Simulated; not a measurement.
# C5H8O2 (methyl crotonate): levels of theory compared

We compute a comparison of 6 runs (HF/STO-3G, B3LYP/6-31G*, BHLYP/6-31G*, PBE/6-31G*, revPBE/6-31G*) of C5H8O2 (methyl crotonate). 

The calculation is run with an electronic-structure code.

44 further runs of the same task are left out: 44 set aside as unsound or not needed. Runs told in other sessions of the task aren't counted.

### Step 1. The system as given

The species is C5H8O2 (15 atoms), meant as a singlet with charge 0. As SMILES, `C/C=C/C(=O)OC`. One bond was lengthened or shortened from a relaxed shape.

Bond lengths: C1–C2 1.483 Å, C2–C3 1.529 Å, C3–C4 1.472 Å, C4–O5 1.205 Å, C4–O6 1.343 Å, O6–C7 1.421 Å, C1–H8 1.095 Å, C1–H9 1.095 Å, C1–H10 1.091 Å, C2–H11 1.088 Å, C3–H12 1.085 Å, C7–H13 1.091 Å, C7–H14 1.088 Å, C7–H15 1.091 Å. Some angles: C1–C2–C3 125.3°, C2–C3–C4 120.6°, C3–C4–O5 126.1°, C3–C4–O6 110.7°, O5–C4–O6 123.2°, C4–O6–C7 115.1°, C1–C2–H11 117.6°, C3–C2–H11 117.1°, C2–C1–H8 110.5°, C2–C1–H9 110.5°.

### Step 2. The energy at HF/STO-3G (run 1)

job.yaml

```yaml
crystal:
  periodic: [false, false, false]
  atoms:
    - {symbol: C, position_ang: [-2.836982, 0.818584, 1.111072]}
    - {symbol: C, position_ang: [-1.500062, 0.944834, 0.481992]}
    - {symbol: C, position_ang: [-0.510950, -0.202410, 0.273100]}
    - {symbol: C, position_ang: [0.793170, 0.039550, -0.365540]}
    - {symbol: O, position_ang: [1.201160, 1.099360, -0.768330]}
    - {symbol: O, position_ang: [1.499590, -1.100050, -0.449540]}
    - {symbol: C, position_ang: [2.779700, -0.972280, -1.054180]}
    - {symbol: H, position_ang: [-2.911802, 1.470264, 1.987452]}
    - {symbol: H, position_ang: [-3.619342, 1.144874, 0.418412]}
    - {symbol: H, position_ang: [-3.049712, -0.205906, 1.419452]}
    - {symbol: H, position_ang: [-1.194262, 1.931494, 0.139962]}
    - {symbol: H, position_ang: [-0.731670, -1.218110, 0.582720]}
    - {symbol: H, position_ang: [3.404900, -0.278700, -0.489660]}
    - {symbol: H, position_ang: [3.214740, -1.969360, -1.046130]}
    - {symbol: H, position_ang: [2.687560, -0.604470, -2.077320]}
basis:
  gaussian:
    orbitals: STO-3G
hamiltonian:
  xc: hf
accuracy: high
output:
  orbitals: {seedname: orbitals}
```

The run is started by

```console
$ dft run job.yaml --threads 1 --pin off --max-ram 3480MiB --events-out events.jsonl --progress --plain --runs-dir runs
```

Output:

```text
Warning: RAYON_NUM_THREADS=1 ignored (pool sized by the plan → 1); use --threads N
Functional definition: HF
  name "HF"
  exchange = exact_x
  correlation = 0
924 factors; integrals over basis functions are off by at most 1.4e-8 eV
mean field evaluation 1: about -9226.9164 eV, gradient 3.7e1 eV
mean field evaluation 2: about -9227.2641 eV, gradient 3.7e1 eV
mean field evaluation 4: about -9232.1926 eV, gradient 3.8e0 eV
mean field evaluation 8: about -9232.2759 eV, gradient 7.6e-2 eV
mean field -9232.26999125 eV, -339.2796643209 hartree, gradient 2.3e-8 eV, S^2 0.000000; 0 other end points of the search recorded, 0 dependent functions left out
reference -9232.26999125 eV, -339.2796643209 hartree; 27, 27 occupied and 16, 16 virtual orbitals, 924 factors
Total energy: -9232.26999125 eV, -339.2796643209 hartree
```

Run time: 0.66 s. Hardware: 1 thread of Arm Neoverse V2, shared host; peak memory 0.095 GiB.

### Step 3. The energy at B3LYP/6-31G(d) (spherical functions) (run 2)

run.yaml

```yaml
crystal:
  periodic: [false, false, false]
  atoms:
    - {symbol: C, position_ang: [-2.836982, 0.818584, 1.111072]}
    - {symbol: C, position_ang: [-1.500062, 0.944834, 0.481992]}
    - {symbol: C, position_ang: [-0.510950, -0.202410, 0.273100]}
    - {symbol: C, position_ang: [0.793170, 0.039550, -0.365540]}
    - {symbol: O, position_ang: [1.201160, 1.099360, -0.768330]}
    - {symbol: O, position_ang: [1.499590, -1.100050, -0.449540]}
    - {symbol: C, position_ang: [2.779700, -0.972280, -1.054180]}
    - {symbol: H, position_ang: [-2.911802, 1.470264, 1.987452]}
    - {symbol: H, position_ang: [-3.619342, 1.144874, 0.418412]}
    - {symbol: H, position_ang: [-3.049712, -0.205906, 1.419452]}
    - {symbol: H, position_ang: [-1.194262, 1.931494, 0.139962]}
    - {symbol: H, position_ang: [-0.731670, -1.218110, 0.582720]}
    - {symbol: H, position_ang: [3.404900, -0.278700, -0.489660]}
    - {symbol: H, position_ang: [3.214740, -1.969360, -1.046130]}
    - {symbol: H, position_ang: [2.687560, -0.604470, -2.077320]}
basis:
  gaussian:
    orbitals: 6-31G_st_-spherical.json
hamiltonian:
  xc: {name: B3LYP}
accuracy: high
output: {orbitals: {seedname: orbitals}}
```

The basis set 6-31G* is read from a file made from the Basis Set Exchange's data (not shown).

The run is started by

```console
$ dft run run.yaml --threads 1 --pin off --max-ram 3480MiB --events-out events.jsonl --progress --plain --runs-dir runs
```

Output:

```text
Warning: RAYON_NUM_THREADS=1 ignored (pool sized by the plan → 1); use --threads N
Functional definition: B3LYP
  name "B3LYP"
  parameter a0 = 0.2
  parameter ax = 0.72
  parameter ac = 0.81
  exchange = (1 - a0 - ax)*slater_x + ax*b88_x + a0*exact_x
  correlation = (1 - ac)*vwn_rpa_c + ac*lyp_c
2829 factors; integrals over basis functions are off by at most 2.0e-8 eV
mean field evaluation 1: about -9399.9228 eV, gradient 6.3e1 eV
mean field evaluation 2: about -9392.8858 eV, gradient 8.9e1 eV
mean field evaluation 4: about -9408.0719 eV, gradient 4.6e0 eV
mean field evaluation 8: about -9408.4626 eV, gradient 1.2e0 eV
mean field evaluation 16: about -9408.4669 eV, gradient 6.9e-4 eV
mean field -9408.46689635 eV, -345.7547811529 hartree, gradient 3.5e-8 eV, S^2 0.000000; 0 other end points of the search recorded, 0 dependent functions left out
reference -9408.46693777 eV, -345.7547826753 hartree; 27, 27 occupied and 87, 87 virtual orbitals, 2829 factors
Total energy: -9408.46693777 eV, -345.7547826753 hartree
```

Run time: 16 s. Hardware: 1 thread of Arm Neoverse V2, shared host; peak memory 0.48 GiB.

Runs 3 to 5 aren't shown in full; the table further down has their settings and results.

### Step 4. A single-point energy at B3LYP/6-31G(d) (Cartesian functions) (run 6)

in.yaml

```yaml
crystal:
  periodic: [false, false, false]
  atoms:
    - {symbol: C, position_ang: [-2.836982, 0.818584, 1.111072]}
    - {symbol: C, position_ang: [-1.500062, 0.944834, 0.481992]}
    - {symbol: C, position_ang: [-0.510950, -0.202410, 0.273100]}
    - {symbol: C, position_ang: [0.793170, 0.039550, -0.365540]}
    - {symbol: O, position_ang: [1.201160, 1.099360, -0.768330]}
    - {symbol: O, position_ang: [1.499590, -1.100050, -0.449540]}
    - {symbol: C, position_ang: [2.779700, -0.972280, -1.054180]}
    - {symbol: H, position_ang: [-2.911802, 1.470264, 1.987452]}
    - {symbol: H, position_ang: [-3.619342, 1.144874, 0.418412]}
    - {symbol: H, position_ang: [-3.049712, -0.205906, 1.419452]}
    - {symbol: H, position_ang: [-1.194262, 1.931494, 0.139962]}
    - {symbol: H, position_ang: [-0.731670, -1.218110, 0.582720]}
    - {symbol: H, position_ang: [3.404900, -0.278700, -0.489660]}
    - {symbol: H, position_ang: [3.214740, -1.969360, -1.046130]}
    - {symbol: H, position_ang: [2.687560, -0.604470, -2.077320]}
basis:
  gaussian: {orbitals: "6-31G*"}
output: {orbitals: {seedname: orbitals}}
accuracy: high
hamiltonian: {xc: {name: B3LYP}}
```

The run is started by

```console
$ dft run in.yaml --threads 1 --pin off --max-ram 3480MiB --events-out events.jsonl --progress --plain --runs-dir runs
```

Output, cut to the lines that bear on the results:

```text
Warning: RAYON_NUM_THREADS=1 ignored (pool sized by the plan → 1); use --threads N
[... 7 set-up lines as earlier in the session ...]
2874 factors; integrals over basis functions are off by at most 1.4e-8 eV
mean field evaluation 1: about -9400.2083 eV, gradient 6.4e1 eV
mean field evaluation 2: about -9393.1385 eV, gradient 9.0e1 eV
mean field evaluation 4: about -9408.3781 eV, gradient 4.7e0 eV
mean field evaluation 8: about -9408.6303 eV, gradient 1.1e0 eV
mean field evaluation 16: about -9408.6337 eV, gradient 7.5e-5 eV
mean field -9408.63365457 eV, -345.7609094046 hartree, gradient 5.9e-8 eV, S^2 0.000000; 0 other end points of the search recorded, 0 dependent functions left out
reference -9408.63369600 eV, -345.7609109268 hartree; 27, 27 occupied and 94, 94 virtual orbitals, 2874 factors
Total energy: -9408.63369600 eV, -345.7609109268 hartree
```

Run time: 14 s. Hardware: 1 thread of Arm Neoverse V2, shared host; peak memory 0.51 GiB.

### Step 5. The series

| run | level | Cartesian functions | energy (Eh) | HOMO energy (eV) | LUMO energy (eV) | HOMO–LUMO gap (eV) | wall time |
| --- | --- | --- | --- | --- | --- | --- | --- |
| 1 | HF/STO-3G | no | -339.279664 | -6.97 | 5.51 | 12.48 | 0.66 s |
| 2 | B3LYP/6-31G* (spherical functions) | no | -345.754783 | -6.57 | -1.53 | 5.04 | 16 s |
| 3 | BHLYP/6-31G* (spherical functions) | no | -345.548709 | -7.75 | -0.31 | 7.44 | 17 s |
| 4 | PBE/6-31G* (spherical functions) | no | -345.334282 | -5.71 | -2.22 | 3.49 | 11 s |
| 5 | revPBE/6-31G* (spherical functions) | no | -345.653517 | -5.65 | -2.16 | 3.49 | 13 s |
| 6 | B3LYP/6-31G* (Cartesian functions) | yes | -345.760911 | -6.58 | -1.54 | 5.04 | 14 s |

### Step 6. Summary of results

| quantity | value |
| --- | --- |
| run 6: total energy | -345.76091 Eh |
| run 6: HOMO energy | -6.58 eV |
| run 6: LUMO energy | -1.54 eV |
| run 6: HOMO–LUMO gap | 5.04 eV |

**Reading.** The HOMO–LUMO gap runs from 3.49 eV (PBE/6-31G*) to 12.48 eV (HF/STO-3G). The two ends differ in method and basis. Totals of different functionals can't be ranked against each other. In run 1 the basis is minimal, so the values are rough. All runs together took 72 s, the longest 17 s.
